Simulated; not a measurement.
# Zr3Bi2Au: a trial structure relaxed, part 2 of 4

Aim: relax a trial structure of Zr3Bi2Au and see where it ends.

DFT PBE, scalar-relativistic, plane waves, PAW. Earlier steps stand in the parts before.

## Step 3: Coarse relaxation

The input, input.yaml:

```yaml
crystal:
  lattice:
    - [3.45602361, 0.0, 0.0]
    - [-1.72801181, 2.99300425, 0.0]
    - [0.0, 0.0, 15.22586295]
  atoms:
    - { symbol: Zr, position: [0.0, 0.0, 0.83039424] }
    - { symbol: Zr, position: [0.33333333, 0.66666667, 0.0] }
    - { symbol: Zr, position: [0.0, 0.0, 0.16960576] }
    - { symbol: Bi, position: [0.66666667, 0.33333333, 0.34349106] }
    - { symbol: Bi, position: [0.66666667, 0.33333333, 0.65650894] }
    - { symbol: Au, position: [0.0, 0.0, 0.5] }
basis:
  ecutwfc: 420
kpoints:
  mp_grid: { grid: [6, 6, 1] }
hamiltonian:
  xc: pbe
scf:
  occupations: { method: gaussian, width: 0.1 }
  lower_state_search: "off"
output:
  forces: true
  stress: true
  eigenvalues: true
relax:
  adjacent_minimum: "off"
  f_tol: 0.04
  max_steps: 70
  cell: { stress_tol: 0.4 }
```

Command:

```bash
$ dft run input.yaml --threads 1 --pin off --max-ram 2560MiB --backend cpu --events-out ev --progress --plain --runs-dir out
```

Log:

```text
Warning: RAYON_NUM_THREADS=1 ignored (pool sized by the plan → 1); use --threads N
Engine: dft, x86_64-unknown-linux-gnu
Pseudopotentials: kind: paw
Pseudopotential: Zr, paw, valence charge 12, recommended cutoff 420 eV (normal), Zr.paw
Pseudopotential: Bi, paw, valence charge 15, recommended cutoff 420 eV (normal), Bi.paw
Pseudopotential: Au, paw, valence charge 19, recommended cutoff 420 eV (normal), Au.paw
Functional definition: PBE
  parameter kappa = 0.804
  parameter beta = 0.06672455060314922
  exchange = pbe_x(kappa = kappa, mu = beta*pi^2/3)
  correlation = pbe_c(beta = beta)
Crystal: 6 atoms, lattice volume = 157.495 Å³
Basis set: ecut = 420 eV, 3057 PW (Γ), exchange–correlation on 48×48×216 points (8 copies of the dense FFT grid, shifted against one another)
Bands: 51, of which v1, the nominal top of the filled ones, is band 43 counted from 1 (42 counted from 0)
Symmetry: 12 space group operations
Space group: P-6m2 (ITA 187), of the structure as read, at distance tolerance 5.4e-5 Å
k-points: 7 of 36 (time reversal used)
Non-local potential: Zr, projectors of the file, l = 0: 3, l = 1: 2, l = 2: 2, l = 3: 2
Non-local potential: Bi, projectors of the file, l = 0: 2, l = 1: 2, l = 2: 2, l = 3: 2
Non-local potential: Au, projectors of the file, l = 0: 3, l = 1: 2, l = 2: 2, l = 3: 1
PAW form: soft (Blöchl's): semilocal exchange-correlation on the pseudo side does not see the compensation charge
PAW one-centre angular grid: Zr, 590 points (default); XC on 64 Gauss nodes
PAW one-centre angular grid: Bi, 590 points (default); XC on 64 Gauss nodes
PAW one-centre angular grid: Au, 590 points (default); XC on 64 Gauss nodes
Initial density: superposition of atomic densities (neutral atoms: chi_scale 0, normalization atom), corrected by the library's trained network
Initial wavefunctions: pseudopotential atomic-orbital guess
Functional: x = pbe(κ = 0.804, μ = 0.2195149727645171), c = pbe(β = 0.06672455060314922)
SCF iter   1: F=—  HF=-50493.330685 eV  |F-HF|=—  |Δ(HF+E_count)|=         —  Δρ=4.70e-3  dr2=5.48e-1  ethr=1.77e-3  ⟨swp⟩=6.0  Hψ=1184  notcnv=0
preconditioner: auto → Resta (q_TF=auto, 2.462 Å⁻¹)  ε∞=12.7  [insulator: Δε(μ)=0.121 eV  Ē_g=4.972 eV  σ=0.100 eV  W_gap=0.55  n_scr=52 (ndim 8)  ℏωp=17.0 eV  f_vac=0.000  D(μ)=3.55/eV (n_scr^D=8)  ε∞_Penn≈12.7]
SCF iter   2: F=—  HF=-50493.313629 eV  |F-HF|=—  |Δ(HF+E_count)|=   1.71e-2  Δρ=2.14e-3  dr2=1.90e-2  ethr=6.45e-4  ⟨swp⟩=1.0  Hψ=413  notcnv=0
SCF iter   3: F=—  HF=-50493.312019 eV  |F-HF|=—  |Δ(HF+E_count)|=   1.61e-3  Δρ=1.00e-3  dr2=2.34e-3  ethr=2.23e-5  ⟨swp⟩=1.3  Hψ=346  notcnv=0
SCF iter   4: F=—  HF=-50493.311798 eV  |F-HF|=—  |Δ(HF+E_count)|=   2.21e-4  Δρ=1.61e-4  dr2=5.76e-5  ethr=2.76e-6  ⟨swp⟩=2.1  Hψ=490  notcnv=0
SCF iter   5: F=—  HF=-50493.311796 eV  |F-HF|=—  |Δ(HF+E_count)|=   2.18e-6  Δρ=3.88e-5  dr2=2.55e-6  ethr=6.77e-8  ⟨swp⟩=2.3  Hψ=509  notcnv=0
SCF iter   6: F=—  HF=-50493.311796 eV  |F-HF|=—  |Δ(HF+E_count)|=   5.16e-7  Δρ=1.09e-5  dr2=3.78e-7  ethr=3.00e-9  ⟨swp⟩=2.0  Hψ=466  notcnv=0
SCF iter   7: F=-50493.311796 eV  HF=-50493.311796 eV  |F-HF|=1.11e-8  |Δ(HF+E_count)|=   1.83e-8  Δρ=3.16e-6  dr2=2.70e-8  ethr=1.18e-10  ⟨swp⟩=10.4  Hψ=1549  notcnv=0
SCF 1 converged in 7 iterations: F = -50493.311796 eV  dr2 = 2.70e-8
relax step   1: F+E_penalty+E_count = -50493.31179644 eV  Δ(F+E_penalty+E_count) = +0.000e0 eV  max|allowed force component| = 4.980e-1 eV/Å  Δτ_max = 0.0000 Å  P = -4.097 GPa  Ω = 157.495 Å³  (7 SCF iters, dr2 threshold 1.00e-7 eV, accepted)
Crystal: 6 atoms, lattice volume = 142.694 Å³
Basis set: ecut = 420 eV, 2821 PW (Γ), exchange–correlation on 48×48×216 points (8 copies of the dense FFT grid, shifted against one another)
Initial density: handed on by an earlier stage of this run
Initial wavefunctions: those handed on with the density
SCF iter   1: F=—  HF=-50502.120411 eV  |F-HF|=—  |Δ(HF+E_count)|=         —  Δρ=1.20e-1  dr2=4.50e2  ethr=3.10e-3  ⟨swp⟩=10.1  Hψ=1416  notcnv=0
preconditioner: auto → Kerker (q_TF=auto, 2.503 Å⁻¹)  [metal: Δε(μ)=0.039 eV  Ē_g=11.136 eV  σ=0.100 eV  W_gap=0.22  n_scr=40 (ndim 8)  ℏωp=22.6 eV  f_vac=0.000  D(μ)=12.66/eV (n_scr^D=150)]
SCF iter   2: F=—  HF=-50497.012553 eV  |F-HF|=—  |Δ(HF+E_count)|=    5.11e0  Δρ=6.15e-2  dr2=1.39e2  ethr=3.10e-3  ⟨swp⟩=3.3  Hψ=526  notcnv=0  defer=10
SCF iter   3: F=—  HF=-50494.527788 eV  |F-HF|=—  |Δ(HF+E_count)|=    2.48e0  Δρ=3.77e-2  dr2=1.98e1  ethr=3.10e-3  ⟨swp⟩=3.7  Hψ=546  notcnv=0  defer=12
SCF iter   4: F=—  HF=-50493.996029 eV  |F-HF|=—  |Δ(HF+E_count)|=   5.32e-1  Δρ=2.45e-2  dr2=9.12e0  ethr=3.10e-3  ⟨swp⟩=1.9  Hψ=408  notcnv=0  defer=12
SCF iter   5: F=—  HF=-50493.443705 eV  |F-HF|=—  |Δ(HF+E_count)|=   5.52e-1  Δρ=6.07e-3  dr2=3.75e-1  ethr=3.10e-3  ⟨swp⟩=3.0  Hψ=532  notcnv=0  defer=14
SCF iter   6: F=—  HF=-50493.402682 eV  |F-HF|=—  |Δ(HF+E_count)|=   4.10e-2  Δρ=3.54e-3  dr2=1.38e-1  ethr=4.41e-4  ⟨swp⟩=2.7  Hψ=559  notcnv=0  defer=14
SCF iter   7: F=—  HF=-50493.395555 eV  |F-HF|=—  |Δ(HF+E_count)|=   7.13e-3  Δρ=1.27e-3  dr2=1.13e-2  ethr=1.62e-4  ⟨swp⟩=1.1  Hψ=344  notcnv=0  defer=14
SCF iter   8: F=—  HF=-50493.394806 eV  |F-HF|=—  |Δ(HF+E_count)|=   7.49e-4  Δρ=3.08e-4  dr2=7.94e-4  ethr=1.33e-5  ⟨swp⟩=2.0  Hψ=418  notcnv=0  defer=14
SCF iter   9: F=—  HF=-50493.394750 eV  |F-HF|=—  |Δ(HF+E_count)|=   5.60e-5  Δρ=1.40e-4  dr2=1.69e-4  ethr=9.34e-7  ⟨swp⟩=1.6  Hψ=361  notcnv=0  defer=14
SCF iter  10: F=—  HF=-50493.394741 eV  |F-HF|=—  |Δ(HF+E_count)|=   8.81e-6  Δρ=2.30e-5  dr2=2.57e-6  ethr=1.98e-7  ⟨swp⟩=2.0  Hψ=409  notcnv=0  defer=14
SCF iter  11: F=-50493.394741 eV  HF=-50493.394741 eV  |F-HF|=6.72e-8  |Δ(HF+E_count)|=   1.60e-7  Δρ=4.54e-6  dr2=8.72e-8  ethr=7.06e-10  ⟨swp⟩=14.7  Hψ=1878  notcnv=0
SCF 2 converged in 11 iterations: F = -50493.394741 eV  dr2 = 8.72e-8
relax step   2: F+E_penalty+E_count = -50493.39474129 eV  Δ(F+E_penalty+E_count) = -8.294e-2 eV  max|allowed force component| = 6.983e-1 eV/Å  Δτ_max = 0.1951 Å  P = +4.240 GPa  Ω = 142.694 Å³  energy of the carried Pulay correction = +2.647e-3 eV  (11 SCF iters, dr2 threshold 6.00e-7 eV, accepted)
Crystal: 6 atoms, lattice volume = 149.598 Å³
Basis set: ecut = 420 eV, 2955 PW (Γ), exchange–correlation on 48×48×216 points (8 copies of the dense FFT grid, shifted against one another)
SCF iter   1: F=—  HF=-50496.429750 eV  |F-HF|=—  |Δ(HF+E_count)|=         —  Δρ=4.43e-2  dr2=1.08e2  ethr=3.10e-3  ⟨swp⟩=9.3  Hψ=1356  notcnv=0
preconditioner: auto → Kerker (q_TF=auto, 2.483 Å⁻¹)  [metal: Δε(μ)=0.082 eV  Ē_g=6.068 eV  σ=0.100 eV  W_gap=0.38  n_scr=40 (ndim 8)  ℏωp=17.4 eV  f_vac=0.000  D(μ)=8.00/eV (n_scr^D=80)]
SCF iter   2: F=—  HF=-50494.308054 eV  |F-HF|=—  |Δ(HF+E_count)|=    2.12e0  Δρ=2.06e-2  dr2=2.81e1  ethr=3.10e-3  ⟨swp⟩=3.3  Hψ=483  notcnv=0  defer=12
SCF iter   3: F=—  HF=-50493.585764 eV  |F-HF|=—  |Δ(HF+E_count)|=   7.22e-1  Δρ=6.79e-3  dr2=1.07e0  ethr=3.10e-3  ⟨swp⟩=3.0  Hψ=469  notcnv=0  defer=11
SCF iter   4: F=—  HF=-50493.534304 eV  |F-HF|=—  |Δ(HF+E_count)|=   5.15e-2  Δρ=2.62e-3  dr2=1.57e-1  ethr=1.26e-3  ⟨swp⟩=2.3  Hψ=422  notcnv=0  defer=10
SCF iter   5: F=—  HF=-50493.527673 eV  |F-HF|=—  |Δ(HF+E_count)|=   6.63e-3  Δρ=9.19e-4  dr2=7.58e-3  ethr=1.85e-4  ⟨swp⟩=1.3  Hψ=345  notcnv=0  defer=10
SCF iter   6: F=—  HF=-50493.527455 eV  |F-HF|=—  |Δ(HF+E_count)|=   2.18e-4  Δρ=3.01e-4  dr2=1.40e-4  ethr=8.92e-6  ⟨swp⟩=2.0  Hψ=423  notcnv=0  defer=10
SCF iter   7: F=—  HF=-50493.527488 eV  |F-HF|=—  |Δ(HF+E_count)|=   3.28e-5  Δρ=1.09e-4  dr2=4.19e-5  ethr=1.64e-7  ⟨swp⟩=2.1  Hψ=642  notcnv=0  defer=11
SCF iter   8: F=—  HF=-50493.527487 eV  |F-HF|=—  |Δ(HF+E_count)|=   1.23e-6  Δρ=2.46e-5  dr2=2.13e-6  ethr=4.93e-8  ⟨swp⟩=2.0  Hψ=409  notcnv=0  defer=12
SCF iter   9: F=-50493.527486 eV  HF=-50493.527487 eV  |F-HF|=2.85e-7  |Δ(HF+E_count)|=   1.65e-7  Δρ=7.64e-6  dr2=3.48e-7  ethr=7.06e-10  ⟨swp⟩=13.0  Hψ=1523  notcnv=0
SCF 3 converged in 9 iterations: F = -50493.527486 eV  dr2 = 3.48e-7
relax step   3: F+E_penalty+E_count = -50493.52748649 eV  Δ(F+E_penalty+E_count) = -1.327e-1 eV  max|allowed force component| = 1.357e-1 eV/Å  Δτ_max = 0.0908 Å  P = -0.342 GPa  Ω = 149.598 Å³  energy of the carried Pulay correction = +1.381e-3 eV  (9 SCF iters, dr2 threshold 6.00e-7 eV, accepted)
[... 11 lines left out ...]
relax step   4: F+E_penalty+E_count = -50493.54026780 eV  Δ(F+E_penalty+E_count) = -1.278e-2 eV  max|allowed force component| = 7.149e-2 eV/Å  Δτ_max = 0.0311 Å  P = -0.236 GPa  Ω = 149.608 Å³  energy of the carried Pulay correction = +1.379e-3 eV  (6 SCF iters, dr2 threshold 6.00e-7 eV, accepted)
[... 11 lines left out ...]
relax step   5: F+E_penalty+E_count = -50493.54883959 eV  Δ(F+E_penalty+E_count) = -8.572e-3 eV  max|allowed force component| = 1.081e-1 eV/Å  Δτ_max = 0.0504 Å  P = +0.058 GPa  Ω = 149.326 Å³  energy of the carried Pulay correction = +1.430e-3 eV  (6 SCF iters, dr2 threshold 5.54e-7 eV, accepted)
[... 11 lines left out ...]
relax step   6: F+E_penalty+E_count = -50493.55105068 eV  Δ(F+E_penalty+E_count) = -2.211e-3 eV  max|allowed force component| = 1.957e-2 eV/Å  Δτ_max = 0.0157 Å  P = +0.097 GPa  Ω = 149.196 Å³  energy of the carried Pulay correction = +1.453e-3 eV  (6 SCF iters, dr2 threshold 6.00e-7 eV, accepted)
Initial wavefunctions: pseudopotential atomic-orbital guess (no wavefunctions were taken with the density)
iter 1 solved again at ethr=4.58e-7 eV; its pass at ethr=3.10e-3 eV (dr2=3.89e-4 eV) is discarded
SCF iter   1: F=—  HF=-50493.549590 eV  |F-HF|=—  |Δ(HF+E_count)|=         —  Δρ=1.28e-4  dr2=2.36e-6  ethr=4.58e-7  ⟨swp⟩=3.7  Hψ=2133  notcnv=0
preconditioner: auto → Resta (q_TF=auto, 2.484 Å⁻¹)  ε∞=12.8  [insulator: Δε(μ)=0.103 eV  Ē_g=5.085 eV  σ=0.100 eV  W_gap=0.53  n_scr=42 (ndim 8)  ℏωp=17.5 eV  f_vac=0.000  D(μ)=6.05/eV (n_scr^D=54)  ε∞_Penn≈12.8]
SCF iter   2: F=—  HF=-50493.549645 eV  |F-HF|=—  |Δ(HF+E_count)|=   5.48e-5  Δρ=6.58e-5  dr2=5.91e-7  ethr=2.78e-9  ⟨swp⟩=2.0  Hψ=639  notcnv=0
SCF iter   3: F=—  HF=-50493.549658 eV  |F-HF|=—  |Δ(HF+E_count)|=   1.30e-5  Δρ=5.22e-6  dr2=1.87e-8  ethr=6.95e-10  ⟨swp⟩=2.0  Hψ=622  notcnv=0
iter 4 did not close the SCF: its close was put off for the readings that it lacked (scf_convergence_deferred on its scf_iter line)
SCF iter   4: F=-50493.549658 eV  HF=-50493.549658 eV  |F-HF|=7.93e-10  |Δ(HF+E_count)|=   5.14e-8  Δρ=9.65e-7  dr2=1.66e-9  ethr=2.19e-11  ⟨swp⟩=2.7  Hψ=661  notcnv=0
iter 5 did not close the SCF: its close was put off for the readings that it lacked (scf_convergence_deferred on its scf_iter line)
SCF iter   5: F=-50493.549658 eV  HF=-50493.549658 eV  |F-HF|=7.28e-12  |Δ(HF+E_count)|=  3.27e-10  Δρ=2.63e-7  dr2=8.51e-11  ethr=1.95e-12  ⟨swp⟩=1.0  Hψ=357  notcnv=0
SCF iter   6: F=-50493.549658 eV  HF=-50493.549658 eV  |F-HF|=0.00e0  |Δ(HF+E_count)|=  3.64e-11  Δρ=7.11e-8  dr2=1.24e-11  ethr=1.00e-12  ⟨swp⟩=2.3  Hψ=902  notcnv=0
SCF 7 converged in 6 iterations: F = -50493.549658 eV  dr2 = 1.24e-11
relax step   7: F+E_penalty+E_count = -50493.54965785 eV  Δ(F+E_penalty+E_count) = +1.393e-3 eV  max|allowed force component| = 1.968e-2 eV/Å  Δτ_max = 0.0000 Å  P = +0.096 GPa  Ω = 149.196 Å³  stress off target by 1.39e-1 GPa  SCF on the basis re-selected at this cell (its energy is not comparable with the rows above)  (6 SCF iters)
basis re-selected at this cell: Δ(F+E_penalty+E_count) = +1.393e-3 eV, ΔP = -0.001 GPa vs the last step (what re-selecting the basis moved, of the pressure what is left beyond the Pulay correction that the steps carried, after the strain that the cell walked since its last selection, with what the two solves' SCF thresholds leave and, on support functions, any second-order correction that the steps lacked; it is no measure of the basis error at this ecutwfc). This SCF's stress stands 1.39e-1 GPa from its target on what of the cell is left free (relax.cell.stress_tol is 4.00e-1 GPa) and its largest allowed force component is 1.97e-2 eV/Å (relax.f_tol is 4.00e-2 eV/Å): within both
SCF converged after 6 iterations
Free energy (F): -50493.549658 eV
Harris-Foulkes:  -50493.549658 eV  (|F-HF|=0.00e0)
Internal energy: -50493.519417 eV  (E = F + TS)
E sigma→0 (E₀):  -50493.534538 eV
Entropy (-TS):   -0.030241 eV (-5.040 meV/atom)
Fermi energy:    13.679900 eV
--- Per-component energies (eV) ---
  E_band       = -731.150748
  E_kinetic    = 2206.505534
  E_local      = -7952.547714  (includes V_loc(G=0)·N_el)
  E_nonlocal   = 1436.560369
  E_hartree    = 2944.840025
  E_xc         = -1014.376010
  E_vxc        = -1134.870090  (∫ρ·V_xc dr)
  E_paw        = -39896.066155  (= ΣΔE_a)
  E_vpaw       = -1176.479391  (= ΣTr[D̂ρ^β])
  E_aug_tail   = 0.000632  (compensation charges beyond the density's cutoff)
  E_ewald      = -8218.436097
  E_smearing   = -0.030241  (= −TS)
  E_closure    = -0.000000  (closes the sum)
  Σ components = -50493.549658   (vs F -50493.549658, Δ=0.00e0)
--- Forces (eV/Å), atoms counted from 1 ---
  atom   1  Zr     0.00000000    -0.00000000     0.01967928
  atom   2  Zr    -0.00000000     0.00000000     0.00000000
  atom   3  Zr     0.00000000    -0.00000000    -0.01967928
  atom   4  Bi     0.00000000     0.00000000    -0.01458156
  atom   5  Bi     0.00000000     0.00000000     0.01458156
  atom   6  Au     0.00000000    -0.00000000    -0.00000000
  max |Σ_I F_I| component: 1.18e-16 eV/Å
--- Stress (GPa, compression-positive) ---
        0.139148       0.000000      -0.000000
        0.000000       0.139148      -0.000000
       -0.000000      -0.000000       0.008447
  P = ⅓ Tr σ = 0.0956 GPa (0.956 kbar)
--- Band table (eV; the first three rows and the last of 7) ---
  k-point 0: bands = ["-91.2300", "-42.7157", "-42.6674", "-42.6674", "-35.1731", "-35.1617", "-34.8549", "-13.4995", "-13.2666", "-12.9137", "-12.9137", "-12.9014", "-12.9014", "-12.7204", "-12.5994", "-12.5994", "-9.1758", "-9.1758", "-9.1757", "-9.1757", "-9.1293", "-9.1281", "-8.9837", "-8.9837", "-8.9836", "-8.9836", "0.6063", "0.7302", "7.2532", "8.8660", "8.9740", "9.6297", "10.0456", "10.0456", "10.6010", "10.6010", "11.0028", "11.4543", "13.9079", "14.4456", "14.4456", "14.5159", "14.5402", "14.5402", "14.8842", "14.9361", "14.9361", "16.1163", "16.1163", "17.1090", "17.1090"]
  k-point 1: bands = ["-91.2298", "-42.7149", "-42.6742", "-42.6692", "-35.1560", "-35.1470", "-34.8428", "-13.4509", "-13.2711", "-13.0556", "-13.0439", "-12.9495", "-12.9322", "-12.7105", "-12.7093", "-12.6250", "-9.1910", "-9.1910", "-9.1188", "-9.1187", "-9.0864", "-9.0854", "-9.0125", "-9.0121", "-8.9905", "-8.9903", "1.0938", "1.2046", "7.8464", "9.2890", "9.3526", "9.9277", "9.9436", "10.3113", "10.5336", "10.5510", "11.5712", "12.0480", "13.4423", "13.5812", "13.7192", "14.0518", "14.5660", "14.8110", "15.0294", "15.0612", "15.3652", "15.4073", "15.7838", "16.2249", "16.2349"]
  k-point 2: bands = ["-91.2294", "-42.7135", "-42.6879", "-42.6728", "-35.1215", "-35.1176", "-34.8185", "-13.4104", "-13.3423", "-13.2763", "-13.2452", "-13.0197", "-12.9932", "-12.8781", "-12.7442", "-12.6762", "-9.2302", "-9.2300", "-9.0694", "-9.0684", "-9.0079", "-9.0078", "-8.9987", "-8.9985", "-8.9944", "-8.9937", "2.4648", "2.5327", "8.8875", "9.3008", "9.6341", "10.1446", "10.3980", "10.8221", "10.8586", "10.9092", "11.2828", "11.5118", "12.0759", "12.5886", "13.0912", "13.1246", "13.7523", "14.5935", "14.6129", "14.7077", "15.2468", "15.4039", "16.2184", "16.5340", "16.7508"]
  k-point 6: bands = ["-91.2292", "-42.7124", "-42.6869", "-42.6868", "-35.0954", "-35.0954", "-34.8002", "-13.3685", "-13.3240", "-13.3117", "-13.2640", "-13.2629", "-13.1754", "-12.9219", "-12.8215", "-12.7698", "-9.0708", "-9.0708", "-9.0677", "-9.0676", "-9.0616", "-9.0612", "-9.0607", "-9.0588", "-8.9712", "-8.9709", "4.1766", "4.2026", "9.1898", "9.3008", "9.7140", "9.8355", "9.9275", "10.3008", "10.6962", "11.1157", "11.3383", "12.1614", "12.3952", "12.4945", "12.6341", "13.0039", "13.0367", "13.2812", "13.8180", "14.2838", "14.6451", "14.6881", "15.7710", "16.3980", "16.3999"]
--- Relaxed structure (6 steps of the walk, 6 accepted, 1 SCFs on fresh bases) ---
  F+E_penalty+E_count = -50493.54965785 eV   max|allowed force component| = 1.968e-2 eV/Å   (the final SCF, on the basis selected at the relaxed cell)
  cell:  # Å, volume = 149.1957 Å³
    - [3.326267473656219, 2.7783684522225327e-9, 9.52154120958276e-19]
    - [-1.6631337392342476, 2.8806321305789875, -4.760770611679e-19]
    - [4.194811659412815e-18, 1.4480019633125085e-32, 15.57081577657321]
  atoms:
    - { symbol: Zr, position: [-4.7023257157714963e-17, 3.083952848552398e-17, 0.8397657364376209] }
    - { symbol: Zr, position: [0.3333333333333334, 0.6666666666666669, -3.7977562293698135e-19] }
    - { symbol: Zr, position: [-4.549532829664647e-17, 3.08395284840503e-17, 0.160234263562379] }
    - { symbol: Bi, position: [0.6666666666666666, 0.3333333333333334, 0.3306841548645523] }
    - { symbol: Bi, position: [0.6666666666666666, 0.3333333333333334, 0.6693158451354477] }
    - { symbol: Au, position: [-4.6259292727180715e-17, 3.083952848478714e-17, 0.5] }
```

Wall time 85 s (1 thread of Intel Xeon at 2.50GHz (Skylake/Cascade Lake), shared host); peak memory 0.44 GiB.

Step by step:

| step | E - E(step 1) (eV/cell) | largest force component (eV/Å) | pressure (GPa) | volume (Å³) |
| --- | --- | --- | --- | --- |
| 1 | 0.0000 | 0.4980 | -4.10 | 157.49 |
| 2 | -0.0829 | 0.6983 | 4.24 | 142.69 |
| 3 | -0.2157 | 0.1357 | -0.34 | 149.60 |
| 4 | -0.2285 | 0.0715 | -0.24 | 149.61 |
| 5 | -0.2370 | 0.1081 | 0.06 | 149.33 |
| 6 | -0.2393 | 0.0196 | 0.10 | 149.20 |
| 7 | -0.2379 | 0.0197 | 0.10 | 149.20 |

Step 1 is the start. Step 7 repeats the geometry before it on a plane-wave basis chosen anew for that cell, so its energy need not be comparable with the rows above.

|  | before | after | change |
| --- | --- | --- | --- |
| a (Å) | 3.456 | 3.326 | -3.8 % |
| b (Å) | 3.456 | 3.326 | -3.8 % |
| c (Å) | 15.226 | 15.571 | +2.3 % |
| volume (Å³/atom) | 26.25 | 24.87 | -5.3 % |
| shortest distance (Å) | 3.108 | 3.148 | +1.3 % |
| space group (0.01 Å) | P-6m2 | P-6m2 | same |

The run keeps the 12 symmetry operations of the start, so it could not have lowered the symmetry.

## Step 4: Spin check on a coarse mesh

The input, input.yaml:

```yaml
crystal:
  lattice:
    - [3.3262674737, 0.0, 0.0]
    - [-1.6631337368, 2.880632132, 0.0]
    - [0.0, 0.0, 15.5708157766]
  atoms:
    - { symbol: Zr, position: [0.0, 0.0, 0.8397657364], spin: 1.0 }
    - { symbol: Zr, position: [0.3333333333, 0.6666666667, 0.0], spin: 1.0 }
    - { symbol: Zr, position: [0.0, 0.0, 0.1602342636], spin: 1.0 }
    - { symbol: Bi, position: [0.6666666667, 0.3333333333, 0.3306841549] }
    - { symbol: Bi, position: [0.6666666667, 0.3333333333, 0.6693158451] }
    - { symbol: Au, position: [0.0, 0.0, 0.5] }
basis:
  ecutwfc: 420
kpoints:
  mp_grid: { grid: [6, 6, 1] }
hamiltonian:
  xc: pbe
scf:
  occupations: { method: gaussian, width: 0.1 }
  lower_state_search: "off"
output:
  forces: true
  stress: true
  eigenvalues: true
  populations: true
magnetization:
  spin_polarized: true
```

Command:

```bash
$ dft run input.yaml --threads 1 --pin off --max-ram 2560MiB --backend cpu --events-out ev --progress --plain --runs-dir out
```

Log (excerpt; [...] marks lines left out):

```text
[...]
SCF converged after 17 iterations
Magnetization: 0.0000 μB (42.5000 up, 42.5000 down)
Absolute magnetization: 0.0000 μB (∫|ρ↑−ρ↓|, with the PAW one-centre terms)
Spin contamination: 0.0000 ħ² per cell (⟨S²⟩ above its minimum at these occupations)
[...]
        0.000000       0.139146       0.000000
        0.000000       0.000000       0.008479
  P = ⅓ Tr σ = 0.0956 GPa (0.956 kbar)
--- Band table (eV; the first three rows and the last of 14) ---
[...]
--- Löwdin populations: 6 sites ---
  site symbol       q [e]    m [muB]
     0     Zr     11.8734     0.0000
     1     Zr     11.8832     0.0000
     2     Zr     11.8734     0.0000
     3     Bi     15.0860    -0.0000
     4     Bi     15.0860    -0.0000
     5     Au     18.7913     0.0000
  spilling = 0.004785 (of n_electrons = 85.000000)
```

It took 39 s on 1 thread of Intel Xeon at 2.50GHz (Skylake/Cascade Lake), shared host; peak memory 0.48 GiB.

By site:

| atom | Löwdin electrons |
| --- | --- |
| Zr1 | 11.87 |
| Zr2 | 11.88 |
| Zr3 | 11.87 |
| Bi4 | 15.09 |
| Bi5 | 15.09 |
| Au6 | 18.79 |

The Löwdin counts miss 0.41 of the 85 electrons, which the atomic orbitals do not span, so they are no charges.

The same cell is solved with trial moments on Zr. The largest site moment that stays is 0.00 μB and the cell's total 0.00 μB. The workflow keeps spin only above 0.25 μB on a site, so the next run goes without spin.

(Part 2 of 4 ends here.)
